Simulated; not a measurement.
# HfVS3: one candidate of a structure search, part 2 of 2

Where does this trial cell of HfVS3 go when cell and atoms are let free?

DFT PBE, scalar-relativistic, plane waves, PAW.

## (5) Outcome

What follows sums up all 2 parts. Changes of volume or cell count from the first structure of part 1.

| quantity | value |
| --- | --- |
| symmetry at the end (tolerance 0.05 Å) | space group Pm-3m (No. 221) |
| conventional cell | a = 4.904 Å, b = 4.904 Å, c = 4.904 Å, α = 90.00°, β = 90.00°, γ = 90.00° |
| volume | 23.59 Å³/atom |
| energy over the elements | -0.30 eV/atom |
| gap on the mesh | none (metal) |
| total moment | 3.00 μB/cell |

What this shows: The space group Pm-3m (No. 221) is kept, and the volume per atom grows by 7.0 % from the first guess. It lies below the elements, which doesn't yet make it stable: competing phases were not computed in this session. No finished test with a distortion of lower symmetry is shown, so the end may be a saddle point. Spin-orbit coupling is left out for Hf. Other magnetic orders were not searched.

Cost: 4 of the runs behind this (inputs of 5 atoms; 1 unconverged or failed) lasted 6.2 to 90 s of wall time each, on one thread of Intel Xeon Platinum 8488C (Sapphire Rapids). The hosts were shared, and the program was a development build.
